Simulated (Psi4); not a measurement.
# UB2PLYP/def2-SVPD (density fitting for correlation) run of TiF3 (SMILES [F][Ti]([F])[F]), part 2 of 2

Psi4 1.11. The steps go on from the part before.

## 3. The singlet anion, same level

f3ti.xyz

```xyz
4
F3Ti
Ti     0.000040     0.000040    -0.000230
F      1.692990    -0.024400     0.011610
F     -0.825510     1.478230    -0.015120
F     -0.867520    -1.453870     0.003740
```

f3ti_ase.py

```python
import numpy as np
from ase.calculators.psi4 import Psi4
from ase.io import read

atoms = read('f3ti.xyz')
calc = Psi4(atoms=atoms, method='b2plyp', basis='def2-SVPD', memory='1600MB', num_threads=1, charge=-1, multiplicity=1, label='psi4-calc')
calc.psi4.set_options({'puream': True, 'e_convergence': 1e-09, 'd_convergence': 1e-08, 'scf_type': 'pk', 'dft_radial_points': 99, 'dft_spherical_points': 590, 'num_frozen_docc': 8})
atoms.calc = calc

print(f'energy: {atoms.get_potential_energy():.6f} eV')
```

Run with:

```bash
python f3ti_ase.py
```

psi4-calc.dat:

```text
=> Loading Basis Set <=

    Name: DEF2-SVPD
    Role: ORBITAL
    Keyword: BASIS

         ---------------------------------------------------------
                                   SCF
                              RKS Reference
                        1 Threads,   1525 MiB Core
         ---------------------------------------------------------

  ==> Geometry <==

    Molecular point group: c1
    Full point group: C1

    Geometry (in Angstrom), charge = -1, multiplicity = 1:

       Center              X                  Y                   Z               Mass
    ------------   -----------------  -----------------  -----------------  -----------------
         TI           0.000028965630     0.000028965630    -0.000166552373    47.947941980000
         F            1.692978965630    -0.024411034370     0.011673447627    18.998403162730
         F           -0.825521034370     1.478218965630    -0.015056552373    18.998403162730
         F           -0.867531034370    -1.453881034370     0.003803447627    18.998403162730

  Running in c1 symmetry.

  Rotational constants: A =      0.20638  B =      0.20632  C =      0.10317 [cm^-1]
  Rotational constants: A =   6187.15266  B =   6185.25407  C =   3093.10170 [MHz]
  Nuclear repulsion =  229.498597345237783

  Charge       = -1
  Multiplicity = 1
  Electrons    = 50
  Nalpha       = 25
  Nbeta        = 25

  ==> Algorithm <==

  SCF Algorithm Type is PK.
  DIIS enabled.
  MOM disabled.
  Fractional occupation disabled.
  Guess Type is SAD.
  Energy threshold   = 1.00e-09
  Density threshold  = 1.00e-08
  Integral threshold = 1.00e-12

  ==> Primary Basis <==

  Basis Set: DEF2-SVPD
    Blend: DEF2-SVPD
    Number of shells: 39
    Number of basis functions: 103
    Number of Cartesian functions: 114
    Spherical Harmonics?: true
    Max angular momentum: 3

  ==> DFT Potential <==

   => LibXC <=

    Version 7.1.2

   => Composite Functional: B2PLYP <=

    B2PLYP Double Hybrid Exchange-Correlation Functional

    Deriv               =              1
    GGA                 =           TRUE
    Meta                =          FALSE

    Exchange Hybrid     =           TRUE
    MP2 Hybrid          =           TRUE

   => Exchange Functionals <=

    0.4700     XC_GGA_X_B88

   => Exact (HF) Exchange <=

    0.5300               HF

   => Correlation Functionals <=

    0.7300     XC_GGA_C_LYP

   => MP2 Correlation <=

    0.2700       MP2

   => LibXC Density Thresholds  <==

    XC_GGA_C_LYP:  1.00E-14
    XC_GGA_X_B88:  1.00E-15

   => Molecular Quadrature <=

    Radial Scheme          =       TREUTLER
    Pruning Scheme         =           NONE
    Nuclear Scheme         =       TREUTLER

    Blocking Scheme        =         OCTREE
    BS radius alpha        =              1
    Pruning alpha          =              1
    Radial Points          =             99
    Spherical Points       =            590
    Total Points           =         227099
    Total Blocks           =           1701
    Max Points             =            256
    Max Functions          =            101
    Weights Tolerance      =       1.00E-15

  ==> Integral Setup <==

  Using in-core PK algorithm.
   Calculation information:
      Number of atoms:                   4
      Number of AO shells:              39
      Number of primitives:             75
      Number of atomic orbitals:       114
      Number of basis functions:       103

      Integral cutoff                 1.00e-12
      Number of threads:                 1

  Performing in-core PK
  Using 28692092 doubles for integral storage.
  We computed 280686 shell quartets total.
  Whereas there are 304590 unique shell quartets.

  ==> DiskJK: Disk-Based J/K Matrices <==

    J tasked:                  Yes
    K tasked:                  Yes
    wK tasked:                  No
    Memory [MiB]:              858
    Schwarz Cutoff:          1E-12

  Cached 50.0% of DFT collocation blocks in 0.267 [GiB].

  Minimum eigenvalue in the overlap matrix is 1.9819550141E-03.
  Reciprocal condition number of the overlap matrix is 3.8672303513E-04.
    Using symmetric orthogonalization.

  ==> Pre-Iterations <==

  SCF Guess: Superposition of Atomic Densities via on-the-fly atomic UHF (no occupation information).

   -------------------------
    Irrep   Nso     Nmo
   -------------------------
     A        103     103
   -------------------------
    Total     103     103
   -------------------------

  ==> Iterations <==

                        Total Energy        Delta E     RMS |[F,P]|

   @RKS iter SAD: -1146.89749020739623   -1.14690e+03   0.00000e+00
   @RKS iter   1: -1147.95239190141774   -1.05490e+00   7.90661e-03 DIIS/ADIIS
   @RKS iter   2: -1147.86281614567793    8.95758e-02   9.89480e-03 DIIS/ADIIS
   @RKS iter   3: -1148.18158270455478   -3.18767e-01   1.07501e-03 DIIS/ADIIS
   @RKS iter   4: -1148.18732282185147   -5.74012e-03   1.49058e-04 DIIS/ADIIS
   @RKS iter   5: -1148.18756917411542   -2.46352e-04   8.58066e-05 DIIS
   @RKS iter   6: -1148.18761724586875   -4.80718e-05   2.03874e-05 DIIS
   @RKS iter   7: -1148.18762114177298   -3.89590e-06   3.31852e-06 DIIS
   @RKS iter   8: -1148.18762124683872   -1.05066e-07   2.61882e-07 DIIS
   @RKS iter   9: -1148.18762124740647   -5.67752e-10   1.17477e-07 DIIS
   @RKS iter  10: -1148.18762124745945   -5.29781e-11   2.51525e-08 DIIS
   @RKS iter  11: -1148.18762124746536   -5.91172e-12   7.40943e-09 DIIS
  Energy and wave function converged.

  ==> Post-Iterations <==

   Electrons on quadrature grid:
      Ntotal   =   49.9999983807 ; deviation = -1.619e-06

    Orbital Energies [Eh]
    ---------------------

    Doubly Occupied:

       1A   -180.518586     2A    -25.142259     3A    -25.142230
       4A    -25.142220     5A    -20.353738     6A    -16.928987
       7A    -16.928986     8A    -16.923618     9A     -2.399897
      10A     -1.471902    11A     -1.471893    12A     -1.410844
      13A     -1.098333    14A     -1.063423    15A     -1.063407
      16A     -0.356605    17A     -0.356603    18A     -0.352678
      19A     -0.324137    20A     -0.324123    21A     -0.312138
      22A     -0.308553    23A     -0.308552    24A     -0.305445
      25A      0.008127

    Virtual:

      26A      0.163290    27A      0.178665    28A      0.191893
      29A      0.191898    30A      0.275039    31A      0.275047
      32A      0.294896    33A      0.294911    34A      0.321600
      35A      0.333094    36A      0.333107    37A      0.375569
      38A      0.375573    39A      0.395504    40A      0.420169
      41A      0.429318    42A      0.429320    43A      0.435020
      44A      0.448928    45A      0.518597    46A      0.520240
      47A      0.520260    48A      0.664486    49A      0.664519
      50A      0.754907    51A      0.754939    52A      0.811414
      53A      0.819442    54A      0.819474    55A      0.870746
      56A      0.882203    57A      0.963820    58A      0.963851
      59A      0.978556    60A      0.978573    61A      0.984771
      62A      1.098326    63A      1.102570    64A      1.102590
      65A      1.154795    66A      1.154821    67A      1.216304
      68A      1.340883    69A      1.340901    70A      1.609677
      71A      1.633114    72A      1.688362    73A      1.735615
      74A      1.735679    75A      1.886397    76A      1.886502
      77A      2.027144    78A      2.027176    79A      2.104466
      80A      2.105546    81A      2.105553    82A      2.111519
      83A      2.181267    84A      2.181344    85A      2.187639
      86A      2.191687    87A      2.191720    88A      2.291637
      89A      3.648739    90A      3.648773    91A      3.656976
      92A      3.656978    93A      3.664660    94A      3.686841
      95A      3.728902    96A      3.728929    97A      3.753776
      98A      3.753831    99A      3.761952   100A      3.904993
     101A      3.905040   102A      3.973405   103A      4.162390

    Final Occupation by Irrep:
              A
    DOCC [    25 ]
    NA   [    25 ]
    NB   [    25 ]

  @RKS Final Energy: -1148.18762124746536

   => Energetics <=

    Nuclear Repulsion Energy =            229.4985973452377834
    One-Electron Energy =               -2050.2288774284625106
    Two-Electron Energy =                 707.7592345966533003
    DFT Exchange-Correlation Energy =     -35.2165757608940382
    Empirical Dispersion Energy =           0.0000000000000000
    VV10 Nonlocal Energy =                  0.0000000000000000
    Total Energy =                      -1148.1876212474653585

Computation Completed

Properties will be evaluated at   0.000000,   0.000000,   0.000000 [a0]

Properties computed using the SCF density matrix

 Multipole Moments:

 ------------------------------------------------------------------------------------
     Multipole            Electronic (a.u.)      Nuclear  (a.u.)        Total (a.u.)
 ------------------------------------------------------------------------------------

 L = 1.  Multiply by 2.5417464519 to convert [e a0] to [Debye]
 Dipole X            :         -0.0000018           -0.0000391           -0.0000409
 Dipole Y            :         -0.0000237           -0.0000391           -0.0000628
 Dipole Z            :          0.0005167            0.0002248            0.0007415
 Magnitude           :                                                    0.0007453

 ------------------------------------------------------------------------------------

	total time  =         15 seconds =       0.25 minutes

   => Loading Basis Set <=

    Name: (DEF2-SVPD AUX)
    Role: RIFIT
    Keyword: DF_BASIS_MP2

	 --------------------------------------------------------
	                          DF-MP2
	      2nd-Order Density-Fitted Moller-Plesset Theory
	              RMP2 Wavefunction,   1 Threads

	 --------------------------------------------------------

   => Auxiliary Basis Set <=

  Basis Set: (DEF2-SVPD AUX)
    Blend: DEF2-SVPD-RI
    Number of shells: 96
    Number of basis functions: 344
    Number of Cartesian functions: 434
    Spherical Harmonics?: true
    Max angular momentum: 5

	 --------------------------------------------------------
	                 NBF =   103, NAUX =   344
	 --------------------------------------------------------
	   CLASS    FOCC     OCC    AOCC    AVIR     VIR    FVIR
	   PAIRS       8      25      17      78      78       0
	 --------------------------------------------------------

	-----------------------------------------------------------
	 ==================> DF-MP2 Energies <====================
	-----------------------------------------------------------
	 Reference Energy          =   -1148.1876212474653585 [Eh]
	 Singles Energy            =      -0.0000000000000000 [Eh]
	 Same-Spin Energy          =      -0.3327175757221070 [Eh]
	 Opposite-Spin Energy      =      -0.7917780643570105 [Eh]
	 Correlation Energy        =      -1.1244956400791175 [Eh]
	 Total Energy              =   -1149.3121168875445619 [Eh]
	-----------------------------------------------------------
	 ================> DF-SCS-MP2 Energies <==================
	-----------------------------------------------------------
	 SCS Same-Spin Scale       =       0.3333333333333333 [-]
	 SCS Opposite-Spin Scale   =       1.2000000000000000 [-]
	 SCS Same-Spin Energy      =      -0.1109058585740357 [Eh]
	 SCS Opposite-Spin Energy  =      -0.9501336772284126 [Eh]
	 SCS Correlation Energy    =      -1.0610395358024483 [Eh]
	 SCS Total Energy          =   -1149.2486607832677237 [Eh]
	-----------------------------------------------------------

    B2PLYP Energy Summary
    ---------------------
    DFT Reference Energy                  = -1148.1876212474653585
    Scaled MP2 Correlation                =    -0.3036138228213617
    @Final double-hybrid DFT total energy = -1148.4912350702866206

	total time  =          0 seconds =       0.00 minutes
```

On the terminal:

```text
energy: -31252.038343 eV
```

Wall time 19 s (1 thread of Intel Xeon at 2.70GHz, shared host); peak memory 0.76 GiB.

## 4. Results

The summary covers parts 1 to 2.

At UB2PLYP/def2-SVPD (density fitting for correlation), 8 core orbitals frozen:

| quantity | value |
| --- | --- |
| doublet TiF3: total energy | -1148.47156 Eh |
| doublet TiF3: HOMO energy (SCF part's orbitals) (highest over α and β) | -8.81 eV |
| doublet TiF3: LUMO energy (SCF part's orbitals) (lowest over α and β) | -1.06 eV |
| doublet TiF3: ⟨S²⟩ | 0.752 |
| singlet anion: total energy | -1148.49124 Eh |
| singlet anion: HOMO energy (SCF part's orbitals) | 0.22 eV |
| singlet anion: LUMO energy (SCF part's orbitals) | 4.44 eV |
| singlet anion: HOMO–LUMO gap (to an unbound level, set by the basis) | 4.22 eV |
| vertical electron affinity (to the singlet anion) | 0.535 eV |

**Reading.** At fixed nuclei the extra electron is bound by 0.54 eV (12.3 kcal/mol). The HOMO (singlet anion) lies at positive energy, 0.22 eV; only total energies tell whether the electron is bound.
